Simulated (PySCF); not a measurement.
# C2H6BFN2: spin-spin couplings at several levels of theory, part 2 of 4

PySCF 2.14.0. Atoms count from 0.

## Step 6: Indirect couplings: PBE0/pcJ-1

What the job is given:

```
{"job": {"kind": "j", "xc": "PBE0", "basis": "pcJ-1"}, "charge": 0, "multiplicity": 1}
C      1.843890     0.761256    -0.429857
C      0.731567     0.100809    -0.753685
F      0.637956    -0.402322    -2.006432
B     -0.532993    -0.213942     0.149867
N     -0.662784     0.388325     1.421527
N     -1.471683    -1.118249    -0.385384
H      1.969801     1.167480     0.574669
H      2.654157     0.900392    -1.150011
H     -0.037113     1.107099     1.751080
H     -1.449894     0.229329     2.033570
H     -2.318953    -1.413963     0.076374
H     -1.321187    -1.533149    -1.293968
```

Method: PBE0/pcJ-1 indirect spin-spin coupling, non-relativistic, gas phase.

What it wrote:

```text
coarse grid: 10192 points
cycle   1  E = -313.6424072908  dE =  6.375e-01  |g| = 6.218e-01  |ddm| = 2.731e+00
cycle   2  E = -313.6174842541  dE =  2.492e-02  |g| = 7.555e-01  |ddm| = 8.026e-01
cycle   3  E = -313.7181838102  dE = -1.007e-01  |g| = 7.989e-02  |ddm| = 4.241e-01
cycle   4  E = -313.7193557456  dE = -1.172e-03  |g| = 3.398e-02  |ddm| = 7.981e-02
cycle   5  E = -313.7196012859  dE = -2.455e-04  |g| = 8.755e-03  |ddm| = 2.710e-02
cycle   6  E = -313.7196152179  dE = -1.393e-05  |g| = 2.504e-03  |ddm| = 6.105e-03
cycle   7  E = -313.7196164761  dE = -1.258e-06  |g| = 8.852e-04  |ddm| = 1.964e-03
final grid: 99448 points
cycle   8  E = -313.7526240257  dE = -1.004e-04  |g| = 9.349e-03  |ddm| = 2.258e-02
cycle   9  E = -313.7526136568  dE =  1.037e-05  |g| = 1.222e-02  |ddm| = 1.249e-02
cycle  10  E = -313.7526419790  dE = -2.832e-05  |g| = 1.266e-03  |ddm| = 6.846e-03
cycle  11  E = -313.7526422390  dE = -2.600e-07  |g| = 4.329e-04  |ddm| = 1.189e-03
cycle  12  E = -313.7526422689  dE = -2.989e-08  |g| = 1.904e-04  |ddm| = 3.866e-04
cycle  13  E = -313.7526422778  dE = -8.851e-09  |g| = 1.909e-05  |ddm| = 1.317e-04
cycle  14  E = -313.7526422778  dE = -5.605e-11  |g| = 1.176e-05  |ddm| = 1.972e-05
converged SCF energy = -313.7526422778

Indirect spin-spin couplings (Hz)
  i      j    bonds     total        FC       PSO       DSO        SD
  0 C    1 C    1     76.188    85.404    -9.435     0.219         -
  0 C    2 F    2     18.185    27.474   -22.923    -0.259    13.893
  0 C    3 B    2      7.757     7.356     0.302    -0.015     0.114
  0 C    4 N    3     -0.041     0.212    -0.035    -0.000    -0.219
  0 C    5 N    3     -1.102    -0.649    -0.242     0.031    -0.243
  0 C    6 H    1    159.564   158.316     0.590     0.658         -
  0 C    7 H    1    158.419   157.304     0.462     0.653         -
  0 C    8 H    4     -0.344    -0.216    -0.350     0.221         -
  0 C    9 H    4     -0.616    -0.608     0.391    -0.399         -
  0 C   10 H    4      0.862     0.804     0.470    -0.412         -
  1 C    2 F    1   -332.833  -323.012   -10.783     0.800     0.161
  1 C    3 B    1     85.288    85.320    -1.038     0.395     0.611
  1 C    4 N    2     -5.372    -5.460    -0.017    -0.018     0.123
  1 C    5 N    2     -2.001    -2.013    -0.076    -0.016     0.104
  1 C    6 H    2     11.706    13.521    -1.537    -0.277         -
  1 C    7 H    2     -9.600    -7.807    -1.416    -0.376         -
  1 C    8 H    3      2.639     2.724    -0.239     0.155         -
  1 C    9 H    3     10.726    10.765     0.372    -0.412         -
  1 C   10 H    3      6.747     6.760     0.444    -0.457         -
  1 C   11 H    3      3.082     3.104    -0.129     0.107         -
  2 F    3 B    2     35.811    35.079     0.108     0.040     0.585
  2 F    4 N    3     -2.795    -2.601    -0.425     0.115     0.116
  2 F    5 N    3      0.705    -0.019     0.606    -0.028     0.146
  2 F    6 H    3     48.179    52.584    -2.869    -2.268     0.733
  2 F    7 H    3     21.338    27.327    -4.993    -0.219    -0.777
  2 F    9 H    4      5.450     5.613     1.285    -1.505     0.057
  2 F   10 H    4      1.093     0.796     1.922    -1.692     0.066
  2 F   11 H    4     -0.229    -0.262    -1.892     1.655     0.270
  3 B    4 N    1    -35.705   -37.672     2.253    -0.113    -0.173
  3 B    5 N    1    -35.123   -37.181     2.387    -0.115    -0.213
  3 B    6 H    3      2.475     2.522    -0.114     0.087    -0.020
  3 B    7 H    3      6.449     6.410     0.492    -0.487     0.033
  3 B    8 H    2      2.069     2.998    -0.118    -0.703    -0.109
  3 B    9 H    2      0.890     1.839    -0.065    -0.757    -0.126
  3 B   10 H    2      1.504     2.465    -0.040    -0.794    -0.127
  3 B   11 H    2      0.877     1.893    -0.270    -0.625    -0.120
  4 N    5 N    2      1.210     1.132    -0.155    -0.003     0.236
  4 N    6 H    4     -0.203    -0.218     0.061    -0.083     0.036
  4 N    8 H    1    -84.105   -80.589    -2.865    -0.268    -0.383
  4 N    9 H    1    -82.294   -78.707    -2.949    -0.260    -0.379
  4 N   10 H    3     -1.155    -1.386     0.121     0.040     0.070
  4 N   11 H    3     -4.259    -4.347    -0.146     0.231     0.003
  5 N    7 H    4     -0.714    -0.691    -0.158     0.131     0.004
  5 N    8 H    3     -4.213    -4.313    -0.136     0.233     0.003
  5 N    9 H    3     -1.308    -1.547     0.137     0.031     0.070
  5 N   10 H    1    -82.806   -79.216    -2.929    -0.267    -0.394
  5 N   11 H    1    -85.320   -82.099    -2.578    -0.291    -0.352
  6 H    7 H    2     -3.589    -3.886     3.632    -3.336         -
  6 H    8 H    5      0.153    -0.082    -2.577     2.812         -
  6 H   10 H    5      0.333     0.438     1.144    -1.249         -
  7 H   10 H    5      1.144     1.245     1.407    -1.508         -
  7 H   11 H    5      0.211     0.317     0.996    -1.103         -
  8 H    9 H    2     -3.339    -4.223     6.224    -5.340         -
  8 H   10 H    4     -0.269    -0.054     1.999    -2.214         -
  8 H   11 H    4      2.856     3.039     2.134    -2.317         -
  9 H   11 H    4     -0.189     0.015     1.996    -2.200         -
 10 H   11 H    2     -2.064    -2.891     6.173    -5.345         -
```

It took 46 s on 1 thread of Arm Neoverse V1, shared host; peak memory 0.88 GiB.

Key values: J(C1,F2) -332.8 Hz, J(C0,H6) 159.6 Hz, J(C0,H7) 158.4 Hz (means over like pairs).

## Step 7: J couplings: B97-2/pcJ-1

Same as in step 6 but for these lines:

```diff
@@ -1,2 +1,2 @@
-{"job": {"kind": "j", "xc": "PBE0", "basis": "pcJ-1"}, "charge": 0, "multiplicity": 1}
+{"job": {"kind": "j", "xc": "B97-2", "basis": "pcJ-1"}, "charge": 0, "multiplicity": 1}
 C      1.843890     0.761256    -0.429857
```

Level: B97-2/pcJ-1 indirect spin-spin coupling, non-relativistic, gas phase.

What it wrote:

```text
coarse grid: 10192 points
cycle   1  E = -313.8909636944  dE =  6.221e-01  |g| = 6.556e-01  |ddm| = 2.736e+00
cycle   2  E = -313.8530398904  dE =  3.792e-02  |g| = 8.314e-01  |ddm| = 8.662e-01
cycle   3  E = -313.9739136576  dE = -1.209e-01  |g| = 8.610e-02  |ddm| = 4.718e-01
cycle   4  E = -313.9753110738  dE = -1.397e-03  |g| = 3.481e-02  |ddm| = 8.304e-02
cycle   5  E = -313.9755531058  dE = -2.420e-04  |g| = 9.046e-03  |ddm| = 2.639e-02
cycle   6  E = -313.9755672046  dE = -1.410e-05  |g| = 2.130e-03  |ddm| = 5.704e-03
cycle   7  E = -313.9755680196  dE = -8.150e-07  |g| = 4.024e-04  |ddm| = 1.349e-03
final grid: 99448 points
cycle   8  E = -313.9982241437  dE = -1.203e-04  |g| = 9.173e-03  |ddm| = 2.615e-02
cycle   9  E = -313.9982117197  dE =  1.242e-05  |g| = 1.280e-02  |ddm| = 1.061e-02
cycle  10  E = -313.9982341342  dE = -2.241e-05  |g| = 1.106e-03  |ddm| = 7.369e-03
cycle  11  E = -313.9982343153  dE = -1.811e-07  |g| = 6.289e-04  |ddm| = 1.147e-03
cycle  12  E = -313.9982344082  dE = -9.290e-08  |g| = 1.636e-04  |ddm| = 4.823e-04
cycle  13  E = -313.9982344149  dE = -6.635e-09  |g| = 1.640e-05  |ddm| = 1.362e-04
cycle  14  E = -313.9982344149  dE = -6.150e-11  |g| = 6.054e-06  |ddm| = 1.863e-05
converged SCF energy = -313.9982344149

Indirect spin-spin couplings (Hz)
  i      j    bonds     total        FC       PSO       DSO        SD
  0 C    1 C    1     74.846    83.836    -9.209     0.219         -
  0 C    2 F    2     12.724    23.808   -22.300    -0.259    11.475
  0 C    3 B    2      8.117     7.744     0.292    -0.015     0.096
  0 C    4 N    3     -0.031     0.186    -0.034    -0.000    -0.183
  0 C    5 N    3     -1.046    -0.635    -0.234     0.031    -0.208
  0 C    6 H    1    153.532   152.281     0.595     0.656         -
  0 C    7 H    1    152.225   151.099     0.474     0.652         -
  0 C    8 H    4     -0.308    -0.184    -0.346     0.222         -
  0 C    9 H    4     -0.553    -0.543     0.390    -0.399         -
  0 C   10 H    4      0.800     0.743     0.469    -0.412         -
  1 C    2 F    1   -319.529  -312.149   -10.475     0.800     2.295
  1 C    3 B    1     88.906    88.994    -1.035     0.395     0.553
  1 C    4 N    2     -5.266    -5.322    -0.018    -0.018     0.092
  1 C    5 N    2     -1.964    -1.954    -0.073    -0.016     0.078
  1 C    6 H    2     12.117    13.897    -1.503    -0.277         -
  1 C    7 H    2     -8.687    -6.919    -1.391    -0.376         -
  1 C    8 H    3      2.529     2.608    -0.234     0.155         -
  1 C    9 H    3     10.153    10.191     0.374    -0.412         -
  1 C   10 H    3      6.396     6.410     0.443    -0.457         -
  1 C   11 H    3      2.952     2.975    -0.131     0.107         -
  2 F    3 B    2     33.488    32.798     0.104     0.039     0.547
  2 F    4 N    3     -2.686    -2.444    -0.419     0.115     0.063
  2 F    5 N    3      0.315    -0.359     0.579    -0.028     0.123
  2 F    6 H    3     47.895    52.491    -2.870    -2.270     0.544
  2 F    7 H    3     22.727    28.739    -4.890    -0.220    -0.901
  2 F    8 H    4     -0.255     0.099     0.693    -1.222     0.175
  2 F    9 H    4      4.873     5.019     1.284    -1.506     0.076
  2 F   10 H    4      1.422     1.127     1.909    -1.694     0.081
  3 B    4 N    1    -37.666   -39.580     2.194    -0.113    -0.168
  3 B    5 N    1    -37.054   -39.059     2.323    -0.115    -0.204
  3 B    6 H    3      2.164     2.212    -0.114     0.087    -0.022
  3 B    7 H    3      6.045     6.000     0.493    -0.487     0.039
  3 B    8 H    2      2.096     3.011    -0.098    -0.705    -0.112
  3 B    9 H    2      0.988     1.921    -0.047    -0.758    -0.128
  3 B   10 H    2      1.520     2.466    -0.022    -0.796    -0.128
  3 B   11 H    2      0.890     1.889    -0.248    -0.627    -0.124
  4 N    5 N    2      1.107     1.039    -0.147    -0.003     0.218
  4 N    6 H    4     -0.322    -0.335     0.061    -0.083     0.035
  4 N    8 H    1    -81.095   -77.549    -2.853    -0.268    -0.425
  4 N    9 H    1    -79.311   -75.685    -2.942    -0.260    -0.425
  4 N   10 H    3     -1.149    -1.369     0.113     0.040     0.066
  4 N   11 H    3     -4.109    -4.199    -0.147     0.231     0.005
  5 N    7 H    4     -0.705    -0.684    -0.158     0.131     0.006
  5 N    8 H    3     -4.055    -4.156    -0.137     0.234     0.005
  5 N    9 H    3     -1.300    -1.527     0.130     0.031     0.066
  5 N   10 H    1    -79.765   -76.133    -2.925    -0.267    -0.440
  5 N   11 H    1    -82.295   -79.042    -2.569    -0.291    -0.394
  6 H    7 H    2     -2.313    -2.614     3.642    -3.341         -
  6 H    8 H    5      0.150    -0.084    -2.580     2.815         -
  6 H    9 H    5      0.186     0.244     1.192    -1.251         -
  6 H   10 H    5      0.282     0.386     1.145    -1.250         -
  7 H   10 H    5      1.004     1.103     1.409    -1.509         -
  7 H   11 H    5      0.176     0.281     0.997    -1.103         -
  8 H    9 H    2     -3.005    -3.900     6.244    -5.349         -
  8 H   10 H    4     -0.216    -0.003     2.003    -2.216         -
  8 H   11 H    4      2.622     2.805     2.136    -2.319         -
 10 H   11 H    2     -1.818    -2.657     6.194    -5.355         -
```

It took 63 s on 1 thread of Arm Neoverse V1, shared host; peak memory 0.83 GiB.

In short: J(C1,F2) -319.5 Hz, J(C0,H6) 153.5 Hz, J(C0,H7) 152.2 Hz (means over like pairs).

## Step 8: J couplings: CAM-B3LYP/pcJ-1

Same as in step 7 but for these lines:

```diff
@@ -1,2 +1,2 @@
-{"job": {"kind": "j", "xc": "B97-2", "basis": "pcJ-1"}, "charge": 0, "multiplicity": 1}
+{"job": {"kind": "j", "xc": "CAM-B3LYP", "basis": "pcJ-1"}, "charge": 0, "multiplicity": 1}
 C      1.843890     0.761256    -0.429857
```

With the program's defaults for keys left out, this is: CAM-B3LYP/pcJ-1 indirect spin-spin coupling, non-relativistic, gas phase.

What it wrote:

```text
coarse grid: 10192 points
cycle   1  E = -313.8564273448  dE =  7.342e-01  |g| = 6.353e-01  |ddm| = 2.701e+00
cycle   2  E = -313.8594087198  dE = -2.981e-03  |g| = 6.908e-01  |ddm| = 7.013e-01
cycle   3  E = -313.9346964491  dE = -7.529e-02  |g| = 6.610e-02  |ddm| = 3.446e-01
cycle   4  E = -313.9353500680  dE = -6.536e-04  |g| = 3.246e-02  |ddm| = 5.652e-02
cycle   5  E = -313.9355336312  dE = -1.836e-04  |g| = 8.943e-03  |ddm| = 2.408e-02
cycle   6  E = -313.9355467168  dE = -1.309e-05  |g| = 2.157e-03  |ddm| = 5.732e-03
cycle   7  E = -313.9355477621  dE = -1.045e-06  |g| = 5.357e-04  |ddm| = 2.168e-03
final grid: 99448 points
cycle   8  E = -313.9781413618  dE = -1.049e-04  |g| = 5.718e-03  |ddm| = 1.359e-02
cycle   9  E = -313.9781410781  dE =  2.837e-07  |g| = 5.980e-03  |ddm| = 5.968e-03
cycle  10  E = -313.9781473134  dE = -6.235e-06  |g| = 5.142e-04  |ddm| = 2.928e-03
cycle  11  E = -313.9781473428  dE = -2.945e-08  |g| = 3.058e-04  |ddm| = 4.611e-04
cycle  12  E = -313.9781473560  dE = -1.315e-08  |g| = 5.106e-05  |ddm| = 1.653e-04
cycle  13  E = -313.9781473564  dE = -4.867e-10  |g| = 2.196e-05  |ddm| = 4.632e-05
converged SCF energy = -313.9781473564

Indirect spin-spin couplings (Hz)
  i      j    bonds     total        FC       PSO       DSO        SD
  0 C    1 C    1     77.766    87.600   -10.049     0.216         -
  0 C    2 F    2     19.430    28.140   -22.928    -0.260    14.478
  0 C    3 B    2      8.029     7.639     0.304    -0.016     0.102
  0 C    4 N    3     -0.080     0.170    -0.039    -0.000    -0.211
  0 C    5 N    3     -1.071    -0.628    -0.236     0.031    -0.238
  0 C    6 H    1    166.231   164.994     0.588     0.649         -
  0 C    7 H    1    165.249   164.148     0.456     0.644         -
  0 C    8 H    4     -0.340    -0.206    -0.355     0.221         -
  0 C    9 H    4     -0.533    -0.524     0.391    -0.399         -
  0 C   10 H    4      0.830     0.775     0.467    -0.412         -
  1 C    2 F    1   -323.071  -315.362    -8.877     0.801     0.367
  1 C    3 B    1     86.348    86.276    -0.989     0.393     0.668
  1 C    4 N    2     -5.793    -5.892    -0.008    -0.018     0.124
  1 C    5 N    2     -2.345    -2.373    -0.071    -0.016     0.114
  1 C    6 H    2     13.262    15.131    -1.589    -0.279         -
  1 C    7 H    2     -8.557    -6.706    -1.472    -0.379         -
  1 C    8 H    3      2.732     2.822    -0.245     0.155         -
  1 C    9 H    3     10.679    10.717     0.374    -0.412         -
  1 C   10 H    3      6.748     6.756     0.449    -0.457         -
  1 C   11 H    3      3.148     3.167    -0.126     0.107         -
  2 F    3 B    2     36.150    35.228     0.222     0.039     0.661
  2 F    4 N    3     -2.790    -2.648    -0.376     0.115     0.119
  2 F    5 N    3      0.229    -0.559     0.618    -0.028     0.198
  2 F    6 H    3     49.546    53.718    -2.622    -2.270     0.720
  2 F    7 H    3     23.508    29.457    -4.909    -0.218    -0.822
  2 F    9 H    4      5.246     5.348     1.318    -1.505     0.085
  2 F   10 H    4      1.444     1.132     1.916    -1.692     0.087
  2 F   11 H    4     -0.257    -0.240    -1.879     1.655     0.208
  3 B    4 N    1    -36.283   -38.337     2.331    -0.112    -0.164
  3 B    5 N    1    -35.722   -37.880     2.472    -0.114    -0.200
  3 B    6 H    3      2.574     2.626    -0.116     0.087    -0.023
  3 B    7 H    3      6.221     6.176     0.494    -0.488     0.039
  3 B    8 H    2      2.392     3.343    -0.137    -0.705    -0.108
  3 B    9 H    2      1.390     2.357    -0.083    -0.759    -0.125
  3 B   10 H    2      2.044     3.026    -0.060    -0.796    -0.126
  3 B   11 H    2      1.151     2.189    -0.290    -0.627    -0.121
  4 N    5 N    2      1.414     1.329    -0.147    -0.003     0.237
  4 N    6 H    4     -0.267    -0.283     0.061    -0.083     0.037
  4 N    8 H    1    -87.289   -83.716    -2.930    -0.269    -0.375
  4 N    9 H    1    -85.628   -81.974    -3.021    -0.260    -0.373
  4 N   10 H    3     -1.244    -1.481     0.124     0.040     0.073
  4 N   11 H    3     -4.342    -4.426    -0.150     0.231     0.003
  5 N    7 H    4     -0.708    -0.688    -0.155     0.131     0.005
  5 N    8 H    3     -4.299    -4.393    -0.142     0.234     0.003
  5 N    9 H    3     -1.404    -1.648     0.140     0.031     0.073
  5 N   10 H    1    -86.028   -82.365    -3.008    -0.268    -0.387
  5 N   11 H    1    -88.657   -85.389    -2.635    -0.291    -0.342
  6 H    7 H    2     -2.380    -2.660     3.624    -3.344         -
  6 H    9 H    5      0.158     0.218     1.189    -1.249         -
  6 H   10 H    5      0.325     0.431     1.142    -1.249         -
  7 H   10 H    5      1.043     1.146     1.405    -1.508         -
  7 H   11 H    5      0.199     0.307     0.994    -1.103         -
  8 H    9 H    2     -3.059    -3.951     6.229    -5.337         -
  8 H   10 H    4     -0.232    -0.018     1.999    -2.214         -
  8 H   11 H    4      2.831     3.012     2.136    -2.317         -
 10 H   11 H    2     -1.736    -2.572     6.178    -5.342         -
```

It took 63 s on 1 thread of Arm Neoverse V1, shared host; peak memory 1 GiB.

In short: J(C1,F2) -323.1 Hz, J(C0,H6) 166.2 Hz, J(C0,H7) 165.2 Hz (means over like pairs).

(Part 2 of 4 ends here.)
